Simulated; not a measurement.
**A bilayer of two InAs sheets of the honeycomb type: two sheets slid over each other**

How does the energy of a bilayer of two InAs sheets of the honeycomb type (4 atoms in the cell) change over two coordinates at once? A grid of runs gives the map.

Method: DFT PBE+D3(BJ), scalar-relativistic, plane waves, PAW.

7 further runs of the same task are left out: 1 that didn't finish, 6 set aside as unsound or not needed.

### Step 1. Starting point

The structure is trigonal, space group P3m1 (No. 156). The conventional cell has a = 4.429 Å, b = 4.429 Å, c = 28.000 Å, α = 90.00°, β = 90.00°, γ = 120.00°. In (site symmetry 3m) has 3 As at 2.61 Å as nearest neighbours. As (site symmetry 3m) is surrounded by 3 In at 2.61 Å.

Coordinates:

```
CELL_PARAMETERS angstrom
4.42932 0.00000 0.00000
-2.21466 3.83590 0.00000
0.00000 0.00000 28.00000
ATOMIC_POSITIONS crystal
In 0.33333 0.66667 0.50932
As 0.66667 0.33333 0.49068
```

### Step 2. Probe: one point at the start

input.yaml

```yaml
crystal:
  lattice:
    - [4.4293168774, 0.0, 0.0]
    - [-2.2146584387, 3.8359009372, 0.0]
    - [0.0, 0.0, 28.0]
  atoms:
    - { symbol: In, position: [0.3333333333, 0.6666666667, 0.5093214286] }
    - { symbol: As, position: [0.6666666667, 0.3333333333, 0.4906785714] }
  periodic: [true, true, false]
basis:
  ecutwfc: 420
kpoints:
  mp_grid: { grid: [6, 6, 1] }
hamiltonian:
  xc: pbe
  pseudopotentials: { kind: paw, paw: { folder: soft_1 } }
  dispersion: d3bj
scf:
  occupations: { method: gaussian, width: 0.1 }
output:
  forces: true
  stress: true
  eigenvalues: true
```

Run with:

```console
> dft run input.yaml --threads 1 --pin off --max-ram 3072MiB --backend cpu --events-out ev --progress --plain --runs-dir out
```

The log of the run, cut to the lines that bear on the results:

```text
[...]
SCF converged after 8 iterations
Free energy (F): -10453.959245 eV
[...]
E sigma→0 (E₀):  -10453.958725 eV
Entropy (-TS):   -0.001040 eV (-0.520 meV/atom)
Fermi energy:    -4.882005 eV
[...]
--- Forces (eV/Å), atoms counted from 1 ---
  atom   1  In     0.00000000    -0.00000000     0.18886845
  atom   2  As    -0.00000000     0.00000000    -0.18877459
[...]
--- 2D stress c σ (N/m, compression-positive) ---
       -0.829739       0.000000       0.000000
        0.000000      -0.829739       0.000000
        0.000000       0.000000       0.000000
  P = ½ c Tr σ = -0.8297 N/m
--- Band table (eV; the first three rows and the last of 7) ---
  k-point 0: bands = ["-39.5970", "-39.5970", "-39.5374", "-39.5374", "-39.5238", "-19.2544", "-19.1401", "-19.1401", "-19.0746", "-19.0746", "-15.4076", "-7.0847", "-5.3052", "-5.3052", "-4.7737", "-1.5742", "-0.3192", "-0.3192"]
[...]
  ° read free of the cell's end (the report's vacuum.weakly_bound_levels)
```

Hardware: 1 thread of Arm Neoverse V2, shared host; peak memory 0.48 GiB.

From the probe: largest force 0.19 eV/Å, gap on this mesh 0.24 eV. The gap decides the next run's mesh: 9×9×1 points and a smearing of 0.01 eV.

### Step 3. Relaxing cell and atoms

Changes to input.yaml since step 2:

```diff
@@ -12,3 +12,3 @@
 kpoints:
-  mp_grid: { grid: [6, 6, 1] }
+  mp_grid: { grid: [9, 9, 1] }
 hamiltonian:
@@ -18,3 +18,3 @@
 scf:
-  occupations: { method: gaussian, width: 0.1 }
+  occupations: { method: gaussian, width: 0.01 }
 output:
@@ -23 +23,6 @@
   eigenvalues: true
+relax:
+  adjacent_minimum: "off"
+  f_tol: 0.005
+  max_steps: 80
+  cell: { stress_2d_tol: 0.02 }
```

Run with:

```console
> dft run input.yaml --threads 1 --pin off --max-ram 3072MiB --backend cpu --events-out ev --progress --plain --runs-dir out
```

The log of the run:

```text
Warning: RAYON_NUM_THREADS=1 ignored (pool sized by the plan → 1); use --threads N
Engine: dft, aarch64-unknown-linux-gnu
Pseudopotentials: kind: paw
Pseudopotential: In, paw, valence charge 13, recommended cutoff 420 eV (normal), <dir>
Pseudopotential: As, paw, valence charge 15, recommended cutoff 420 eV (normal), <dir>
Functional definition: PBE
  parameter kappa = 0.804
  parameter beta = 0.06672455060314922
  exchange = pbe_x(kappa = kappa, mu = beta*pi^2/3)
  correlation = pbe_c(beta = beta)
Crystal: 2 atoms, lattice volume = 475.732 Å³
Basis set: ecut = 420 eV, 9375 PW (Γ), exchange–correlation on 60×60×384 points (8 copies of the dense FFT grid, shifted against one another)
Bands: 18, of which v1, the nominal top of the filled ones, is band 14 counted from 1 (13 counted from 0)
Symmetry: 6 space group operations
Space group: P3m1 (ITA 156), of the structure as read, at distance tolerance 7.8e-5 Å
k-points: 12 of 81 (time reversal used)
Non-local potential: In, projectors of the file, l = 0: 2, l = 1: 2, l = 2: 2, l = 3: 1
Non-local potential: As, projectors of the file, l = 0: 2, l = 1: 2, l = 2: 3, l = 3: 1
PAW form: soft (Blöchl's): semilocal exchange-correlation on the pseudo side does not see the compensation charge
PAW one-centre angular grid: In, 590 points (default); XC on 64 Gauss nodes
PAW one-centre angular grid: As, 590 points (default); XC on 64 Gauss nodes
Initial density: superposition of atomic densities (neutral atoms: chi_scale 0, normalization atom)
Initial wavefunctions: pseudopotential atomic-orbital guess
Functional: x = pbe(κ = 0.804, μ = 0.2195149727645171), c = pbe(β = 0.06672455060314922)
SCF iter   1: F=—  HF=-10454.396561 eV  |F-HF|=—  |Δ(HF+E_count)|=         —  Δρ=1.16e-2  dr2=1.66e0  ethr=3.10e-3  ⟨swp⟩=9.5  Hψ=1521  notcnv=0
preconditioner: auto → Resta (q_TF=auto, 1.702 Å⁻¹)  ε∞=1.3  [insulator: Δε(μ)=0.599 eV  Ē_g=13.504 eV  σ=0.010 eV  W_gap=1.00  n_scr=44 (ndim 8)  ℏωp=7.2 eV  f_vac=0.806  D(μ)=0.00/eV (n_scr^D=0)  ε∞_Penn≈1.3  vacuum switching on, ρ_ref=1.3e-2 e/Å³]
SCF iter   2: F=—  HF=-10454.097862 eV  |F-HF|=—  |Δ(HF+E_count)|=   2.99e-1  Δρ=6.32e-3  dr2=6.91e-1  ethr=3.10e-3  ⟨swp⟩=4.8  Hψ=589  notcnv=0
SCF iter   3: F=—  HF=-10453.986713 eV  |F-HF|=—  |Δ(HF+E_count)|=   1.11e-1  Δρ=3.37e-3  dr2=1.10e-1  ethr=2.47e-3  ⟨swp⟩=4.5  Hψ=688  notcnv=0
SCF iter   4: F=—  HF=-10453.972215 eV  |F-HF|=—  |Δ(HF+E_count)|=   1.45e-2  Δρ=1.39e-3  dr2=1.01e-2  ethr=3.94e-4  ⟨swp⟩=4.2  Hψ=449  notcnv=0  defer=1
SCF iter   5: F=—  HF=-10453.971736 eV  |F-HF|=—  |Δ(HF+E_count)|=   4.79e-4  Δρ=3.01e-4  dr2=3.01e-4  ethr=3.61e-5  ⟨swp⟩=4.5  Hψ=478  notcnv=0
SCF iter   6: F=—  HF=-10453.971911 eV  |F-HF|=—  |Δ(HF+E_count)|=   1.75e-4  Δρ=8.08e-5  dr2=1.90e-5  ethr=1.07e-6  ⟨swp⟩=2.8  Hψ=492  notcnv=0
SCF iter   7: F=—  HF=-10453.971964 eV  |F-HF|=—  |Δ(HF+E_count)|=   5.28e-5  Δρ=2.85e-5  dr2=4.31e-6  ethr=6.77e-8  ⟨swp⟩=2.8  Hψ=448  notcnv=0
SCF iter   8: F=—  HF=-10453.971963 eV  |F-HF|=—  |Δ(HF+E_count)|=   7.50e-7  Δρ=6.18e-6  dr2=1.78e-7  ethr=1.54e-8  ⟨swp⟩=2.7  Hψ=335  notcnv=0
SCF iter   9: F=-10453.971963 eV  HF=-10453.971963 eV  |F-HF|=3.09e-8  |Δ(HF+E_count)|=   1.62e-7  Δρ=1.34e-6  dr2=2.26e-8  ethr=3.57e-10  ⟨swp⟩=10.2  Hψ=1293  notcnv=0
SCF 1 converged in 9 iterations: F = -10453.971963 eV  dr2 = 2.26e-8
relax step   1: F+E_penalty+E_count = -10453.97196297 eV  Δ(F+E_penalty+E_count) = +0.000e0 eV  max|allowed force component| = 1.808e-1 eV/Å  Δτ_max = 0.0000 Å  P = -0.852 N/m  Ω = 475.732 Å³  fix = [c, alpha, beta]  reactions: c -0.000 N/m  (9 SCF iters, dr2 threshold 1.00e-7 eV, accepted)
Crystal: 2 atoms, lattice volume = 462.569 Å³
Basis set: ecut = 420 eV, 9123 PW (Γ), exchange–correlation on 60×60×384 points (8 copies of the dense FFT grid, shifted against one another)
Initial density: handed on by an earlier stage of this run
Initial wavefunctions: those handed on with the density
iter 1 solved again at ethr=6.02e-5 eV; its pass at ethr=3.10e-3 eV (dr2=1.69e-2 eV) is discarded
SCF iter   1: F=—  HF=-10454.006038 eV  |F-HF|=—  |Δ(HF+E_count)|=         —  Δρ=1.61e-3  dr2=1.70e-2  ethr=6.02e-5  ⟨swp⟩=3.0  Hψ=1701  notcnv=0
preconditioner: auto → Resta (q_TF=auto, 1.710 Å⁻¹)  ε∞=1.3  [insulator: Δε(μ)=0.807 eV  Ē_g=13.683 eV  σ=0.010 eV  W_gap=1.00  n_scr=32 (ndim 8)  ℏωp=7.3 eV  f_vac=0.816  D(μ)=0.00/eV (n_scr^D=0)  ε∞_Penn≈1.3  vacuum switching on, ρ_ref=1.4e-2 e/Å³]
SCF iter   2: F=—  HF=-10454.001303 eV  |F-HF|=—  |Δ(HF+E_count)|=   4.73e-3  Δρ=8.24e-4  dr2=5.10e-3  ethr=6.02e-5  ⟨swp⟩=4.0  Hψ=399  notcnv=0
SCF iter   3: F=—  HF=-10454.000997 eV  |F-HF|=—  |Δ(HF+E_count)|=   3.06e-4  Δρ=3.99e-4  dr2=5.25e-3  ethr=1.82e-5  ⟨swp⟩=4.8  Hψ=529  notcnv=0
SCF iter   4: F=—  HF=-10454.000081 eV  |F-HF|=—  |Δ(HF+E_count)|=   9.16e-4  Δρ=1.05e-4  dr2=3.21e-5  ethr=1.82e-5  ⟨swp⟩=3.5  Hψ=353  notcnv=0
SCF iter   5: F=—  HF=-10454.000167 eV  |F-HF|=—  |Δ(HF+E_count)|=   8.68e-5  Δρ=5.62e-5  dr2=1.64e-5  ethr=1.15e-7  ⟨swp⟩=3.2  Hψ=515  notcnv=0
SCF iter   6: F=—  HF=-10454.000166 eV  |F-HF|=—  |Δ(HF+E_count)|=   1.57e-6  Δρ=1.27e-5  dr2=5.95e-7  ethr=5.87e-8  ⟨swp⟩=2.2  Hψ=335  notcnv=0
SCF iter   7: F=-10454.000166 eV  HF=-10454.000166 eV  |F-HF|=9.38e-9  |Δ(HF+E_count)|=   1.87e-7  Δρ=2.35e-6  dr2=1.79e-8  ethr=7.14e-10  ⟨swp⟩=9.6  Hψ=1187  notcnv=0
SCF 2 converged in 7 iterations: F = -10454.000166 eV  dr2 = 1.79e-8
relax step   2: F+E_penalty+E_count = -10454.00016612 eV  Δ(F+E_penalty+E_count) = -2.820e-2 eV  max|allowed force component| = 1.080e-1 eV/Å  Δτ_max = 0.0855 Å  P = -0.502 N/m  Ω = 462.569 Å³  energy of the carried Pulay correction = +2.342e-4 eV  fix = [c, alpha, beta]  reactions: c -0.000 N/m  (7 SCF iters, dr2 threshold 2.00e-7 eV, accepted)
Crystal: 2 atoms, lattice volume = 458.466 Å³
Basis set: ecut = 420 eV, 9027 PW (Γ), exchange–correlation on 60×60×384 points (8 copies of the dense FFT grid, shifted against one another)
iter 1 solved again at ethr=2.40e-6 eV; its pass at ethr=3.10e-3 eV (dr2=6.72e-4 eV) is discarded
SCF iter   1: F=—  HF=-10454.004978 eV  |F-HF|=—  |Δ(HF+E_count)|=         —  Δρ=3.20e-4  dr2=6.86e-4  ethr=2.40e-6  ⟨swp⟩=3.4  Hψ=1679  notcnv=0
preconditioner: auto → Resta (q_TF=auto, 1.712 Å⁻¹)  ε∞=1.3  [insulator: Δε(μ)=0.836 eV  Ē_g=13.646 eV  σ=0.010 eV  W_gap=1.00  n_scr=32 (ndim 8)  ℏωp=7.4 eV  f_vac=0.819  D(μ)=0.00/eV (n_scr^D=0)  ε∞_Penn≈1.3  vacuum switching on, ρ_ref=1.4e-2 e/Å³]
SCF iter   2: F=—  HF=-10454.004849 eV  |F-HF|=—  |Δ(HF+E_count)|=   1.29e-4  Δρ=1.29e-4  dr2=2.89e-4  ethr=2.40e-6  ⟨swp⟩=3.2  Hψ=418  notcnv=0
SCF iter   3: F=—  HF=-10454.004818 eV  |F-HF|=—  |Δ(HF+E_count)|=   3.09e-5  Δρ=9.33e-5  dr2=9.46e-5  ethr=1.03e-6  ⟨swp⟩=3.8  Hψ=411  notcnv=0
SCF iter   4: F=—  HF=-10454.004853 eV  |F-HF|=—  |Δ(HF+E_count)|=   3.53e-5  Δρ=4.25e-5  dr2=1.13e-5  ethr=3.38e-7  ⟨swp⟩=2.2  Hψ=272  notcnv=0
SCF iter   5: F=—  HF=-10454.004853 eV  |F-HF|=—  |Δ(HF+E_count)|=   1.23e-7  Δρ=1.25e-5  dr2=1.01e-6  ethr=4.04e-8  ⟨swp⟩=2.2  Hψ=321  notcnv=0
SCF iter   6: F=-10454.004853 eV  HF=-10454.004853 eV  |F-HF|=2.87e-9  |Δ(HF+E_count)|=   3.25e-7  Δρ=2.70e-6  dr2=2.43e-8  ethr=7.14e-10  ⟨swp⟩=10.0  Hψ=1229  notcnv=0
SCF 3 converged in 6 iterations: F = -10454.004853 eV  dr2 = 2.43e-8
relax step   3: F+E_penalty+E_count = -10454.00485347 eV  Δ(F+E_penalty+E_count) = -4.687e-3 eV  max|allowed force component| = 1.651e-2 eV/Å  Δτ_max = 0.0124 Å  P = -0.166 N/m  Ω = 458.466 Å³  energy of the carried Pulay correction = +3.086e-4 eV  fix = [c, alpha, beta]  reactions: c -0.000 N/m  (6 SCF iters, dr2 threshold 2.00e-7 eV, accepted)
Crystal: 2 atoms, lattice volume = 455.762 Å³
Basis set: ecut = 420 eV, 8967 PW (Γ), exchange–correlation on 60×60×384 points (8 copies of the dense FFT grid, shifted against one another)
iter 1 solved again at ethr=5.97e-7 eV; its pass at ethr=3.10e-3 eV (dr2=1.67e-4 eV) is discarded
SCF iter   1: F=—  HF=-10454.005358 eV  |F-HF|=—  |Δ(HF+E_count)|=         —  Δρ=1.15e-4  dr2=1.83e-4  ethr=5.97e-7  ⟨swp⟩=3.1  Hψ=1654  notcnv=0
preconditioner: auto → Resta (q_TF=auto, 1.714 Å⁻¹)  ε∞=1.3  [insulator: Δε(μ)=0.861 eV  Ē_g=13.674 eV  σ=0.010 eV  W_gap=1.00  n_scr=32 (ndim 8)  ℏωp=7.4 eV  f_vac=0.818  D(μ)=0.00/eV (n_scr^D=0)  ε∞_Penn≈1.3  vacuum switching on, ρ_ref=1.4e-2 e/Å³]
SCF iter   2: F=—  HF=-10454.005334 eV  |F-HF|=—  |Δ(HF+E_count)|=   2.35e-5  Δρ=7.57e-5  dr2=1.30e-4  ethr=5.97e-7  ⟨swp⟩=2.8  Hψ=387  notcnv=0
SCF iter   3: F=—  HF=-10454.005314 eV  |F-HF|=—  |Δ(HF+E_count)|=   2.03e-5  Δρ=3.35e-5  dr2=1.54e-5  ethr=4.63e-7  ⟨swp⟩=3.3  Hψ=366  notcnv=0
SCF iter   4: F=—  HF=-10454.005358 eV  |F-HF|=—  |Δ(HF+E_count)|=   4.41e-5  Δρ=1.31e-5  dr2=9.38e-7  ethr=5.49e-8  ⟨swp⟩=2.8  Hψ=320  notcnv=0
iter 5 did not close the SCF: its close was put off until two iterations running show no level that it waits for move by more than its bar (scf_convergence_deferred on its scf_iter line)
SCF iter   5: F=-10454.005358 eV  HF=-10454.005358 eV  |F-HF|=3.45e-8  |Δ(HF+E_count)|=   8.92e-8  Δρ=3.63e-6  dr2=4.48e-8  ethr=2.22e-10  ⟨swp⟩=7.6  Hψ=1335  notcnv=0
SCF iter   6: F=-10454.005358 eV  HF=-10454.005358 eV  |F-HF|=2.22e-9  |Δ(HF+E_count)|=   4.13e-8  Δρ=6.41e-7  dr2=1.76e-9  ethr=1.60e-10  ⟨swp⟩=3.3  Hψ=824  notcnv=0
SCF 4 converged in 6 iterations: F = -10454.005358 eV  dr2 = 1.76e-9
relax step   4: F+E_penalty+E_count = -10454.00535826 eV  Δ(F+E_penalty+E_count) = -5.048e-4 eV  max|allowed force component| = 7.966e-5 eV/Å  Δτ_max = 0.0007 Å  P = +0.012 N/m  Ω = 455.762 Å³  energy of the carried Pulay correction = +3.579e-4 eV  fix = [c, alpha, beta]  reactions: c +0.000 N/m  (6 SCF iters, dr2 threshold 6.21e-8 eV, accepted)
Initial wavefunctions: pseudopotential atomic-orbital guess (no wavefunctions were taken with the density)
iter 1 solved again at ethr=1.86e-7 eV; its pass at ethr=3.10e-3 eV (dr2=5.22e-5 eV) is discarded
SCF iter   1: F=—  HF=-10454.004968 eV  |F-HF|=—  |Δ(HF+E_count)|=         —  Δρ=1.68e-5  dr2=2.52e-7  ethr=1.86e-7  ⟨swp⟩=5.8  Hψ=2477  notcnv=0
preconditioner: auto → Resta (q_TF=auto, 1.714 Å⁻¹)  ε∞=1.3  [insulator: Δε(μ)=0.858 eV  Ē_g=13.671 eV  σ=0.010 eV  W_gap=1.00  n_scr=32 (ndim 8)  ℏωp=7.4 eV  f_vac=0.819  D(μ)=0.00/eV (n_scr^D=0)  ε∞_Penn≈1.3  vacuum switching on, ρ_ref=1.4e-2 e/Å³]
SCF iter   2: F=—  HF=-10454.005014 eV  |F-HF|=—  |Δ(HF+E_count)|=   4.61e-5  Δρ=8.12e-6  dr2=7.09e-8  ethr=9.01e-10  ⟨swp⟩=3.0  Hψ=433  notcnv=0
SCF iter   3: F=—  HF=-10454.005014 eV  |F-HF|=—  |Δ(HF+E_count)|=   7.92e-8  Δρ=1.85e-6  dr2=4.08e-9  ethr=2.53e-10  ⟨swp⟩=2.4  Hψ=328  notcnv=0
SCF iter   4: F=—  HF=-10454.005014 eV  |F-HF|=—  |Δ(HF+E_count)|=   4.01e-9  Δρ=2.93e-7  dr2=1.24e-9  ethr=1.46e-11  ⟨swp⟩=2.8  Hψ=431  notcnv=0
SCF iter   5: F=—  HF=-10454.005014 eV  |F-HF|=—  |Δ(HF+E_count)|=  5.82e-11  Δρ=1.81e-7  dr2=6.09e-10  ethr=4.41e-12  ⟨swp⟩=3.0  Hψ=360  notcnv=0
SCF iter   6: F=—  HF=-10454.005014 eV  |F-HF|=—  |Δ(HF+E_count)|=  3.46e-11  Δρ=7.68e-8  dr2=9.60e-11  ethr=2.18e-12  ⟨swp⟩=1.8  Hψ=233  notcnv=0
SCF iter   7: F=—  HF=-10454.005014 eV  |F-HF|=—  |Δ(HF+E_count)|=  3.09e-11  Δρ=2.29e-8  dr2=7.44e-12  ethr=1.00e-12  ⟨swp⟩=1.8  Hψ=244  notcnv=0
SCF iter   8: F=-10454.005014 eV  HF=-10454.005014 eV  |F-HF|=1.09e-11  |Δ(HF+E_count)|=  1.09e-11  Δρ=5.00e-9  dr2=1.32e-13  ethr=1.00e-12  ⟨swp⟩=9.2  Hψ=1260  notcnv=0
SCF 5 converged in 8 iterations: F = -10454.005014 eV  dr2 = 1.32e-13
relax step   5: F+E_penalty+E_count = -10454.00501419 eV  Δ(F+E_penalty+E_count) = +3.441e-4 eV  max|allowed force component| = 7.193e-5 eV/Å  Δτ_max = 0.0000 Å  P = +0.011 N/m  Ω = 455.762 Å³  fix = [c, alpha, beta]  reactions: c +0.000 N/m  stress off target by 1.13e-2 N/m on what of the cell is left free  SCF on the basis re-selected at this cell (its energy is not comparable with the rows above)  (8 SCF iters)
basis re-selected at this cell: Δ(F+E_penalty+E_count) = +3.441e-4 eV, ΔP = -0.001 N/m vs the last step (what re-selecting the basis moved, of the pressure what is left beyond the Pulay correction that the steps carried, after the strain that the cell walked since its last selection, with what the two solves' SCF thresholds leave and, on support functions, any second-order correction that the steps lacked; it is no measure of the basis error at this ecutwfc). This SCF's stress stands 1.13e-2 N/m from its target on what of the cell is left free (relax.cell.stress_2d_tol is 2.00e-2 N/m) and its largest allowed force component is 7.19e-5 eV/Å (relax.f_tol is 5.00e-3 eV/Å): within both
SCF converged after 8 iterations
Free energy (F): -10454.005014 eV
Harris-Foulkes:  -10454.005014 eV  (|F-HF|=1.09e-11)
Internal energy: -10454.005014 eV  (E = F + TS)
E sigma→0 (E₀):  -10454.005014 eV
Fermi energy:    -4.568062 eV
--- Per-component energies (eV) ---
  E_band       = -655.267578
  E_kinetic    = 313.844586
  E_local      = -30829.257814  (includes V_loc(G=0)·N_el)
  E_nonlocal   = -66.460508
  E_hartree    = 15238.109226
  E_xc         = -212.154718
  E_vxc        = -161.335143  (∫ρ·V_xc dr)
  E_paw        = -6221.962646  (= ΣΔE_a)
  E_vpaw       = -388.277296  (= ΣTr[D̂ρ^β])
  E_aug_tail   = 0.000142  (compensation charges beyond the density's cutoff)
  E_ewald      = 11324.143171
  E_disp       = -0.266452  (pairwise vdW)
  E_smearing   = -0.000000  (= −TS)
  E_closure    = 0.000000  (closes the sum)
  Σ components = -10454.005014   (vs F -10454.005014, Δ=0.00e0)
--- Forces (eV/Å), atoms counted from 1 ---
  atom   1  In     0.00000000    -0.00000000    -0.00007183
  atom   2  As    -0.00000000     0.00000000     0.00007202
  max |Σ_I F_I| component: 1.89e-7 eV/Å
--- 2D stress c σ (N/m, compression-positive) ---
        0.011254       0.000000       0.000000
       -0.000000       0.011254       0.000000
        0.000000       0.000000       0.000000
  P = ½ c Tr σ = 0.0113 N/m
--- Band table (eV; the first three rows and the last of 12) ---
  k-point 0: bands = ["-39.4453", "-39.4453", "-39.4132", "-39.4132", "-39.4078", "-19.0696", "-18.9635", "-18.9635", "-18.8793", "-18.8793", "-15.3981", "-7.2837", "-4.9973", "-4.9973", "-4.1389", "-1.8135 (-1.8135°)", "-0.3152", "0.0028"]
  k-point 1: bands = ["-39.4453", "-39.4453", "-39.4132", "-39.4132", "-39.4077", "-19.0681", "-18.9675", "-18.9607", "-18.8811", "-18.8760", "-15.3038", "-7.4099", "-5.8495", "-5.1895", "-3.2705", "-1.6837 (-1.6837°)", "-0.2981", "-0.1617"]
  k-point 2: bands = ["-39.4454", "-39.4452", "-39.4133", "-39.4132", "-39.4077", "-19.0684", "-18.9735", "-18.9548", "-18.8855", "-18.8659", "-15.0387", "-8.1747", "-6.1779", "-5.6006", "-2.7519", "-1.6490 (-1.6490°)", "-0.1991", "0.2435"]
  k-point 11: bands = ["-39.4454", "-39.4453", "-39.4133", "-39.4132", "-39.4075", "-19.0739", "-18.9718", "-18.9532", "-18.8886", "-18.8490", "-14.1427", "-10.0062", "-7.5684", "-5.0424", "-3.2193", "0.0837", "0.7447", "1.2118"]
  ° read free of the cell's end (the report's vacuum.weakly_bound_levels)
--- Relaxed structure (4 steps of the walk, 4 accepted, 1 SCFs on fresh bases) ---
  F+E_penalty+E_count = -10454.00501419 eV   max|allowed force component| = 7.193e-5 eV/Å   (the final SCF, on the basis selected at the relaxed cell)
  cell:  # Å, volume = 455.7618 Å³
    - [4.335354791173149, 0.0, -1.7793170970149156e-80]
    - [-2.1676773955865745, 3.754527383574527, -1.2522827157833494e-80]
    - [-1.1247982498357471e-79, -1.563501153489416e-79, 28.0]
  atoms:
    - { symbol: In, position: [0.3333333333333333, 0.6666666666666666, 0.5119559394032035] }
    - { symbol: As, position: [0.6666666666666666, 0.3333333333333332, 0.48804406059679645] }
```

Wall time 57 s (1 thread of Arm Neoverse V2, shared host); peak memory 0.54 GiB.

Relaxation path:

| step | E - E(step 1) (eV/cell) | largest force component (eV/Å) | pressure (GPa) | volume (Å³) |
| --- | --- | --- | --- | --- |
| 1 | 0.0000 | 0.1808 | n/a | 475.73 |
| 2 | -0.0282 | 0.1080 | n/a | 462.57 |
| 3 | -0.0329 | 0.0165 | n/a | 458.47 |
| 4 | -0.0334 | 0.0001 | n/a | 455.76 |
| 5 | -0.0331 | 0.0001 | n/a | 455.76 |

Step 1 is the start. Step 5 repeats the geometry before it on a plane-wave basis chosen anew for that cell, so its energy need not be comparable with the rows above.

|  | before | after | change |
| --- | --- | --- | --- |
| a (Å) | 4.429 | 4.335 | -2.1 % |
| b (Å) | 4.429 | 4.335 | -2.1 % |
| shortest distance (Å) | 2.610 | 2.591 | -0.7 % |
| space group (0.01 Å) | P3m1 | P3m1 | same |

Forces and stress were held to the start's 6 operations: a distortion of lower symmetry was not tested.

(Part 1 of 4 ends here.)
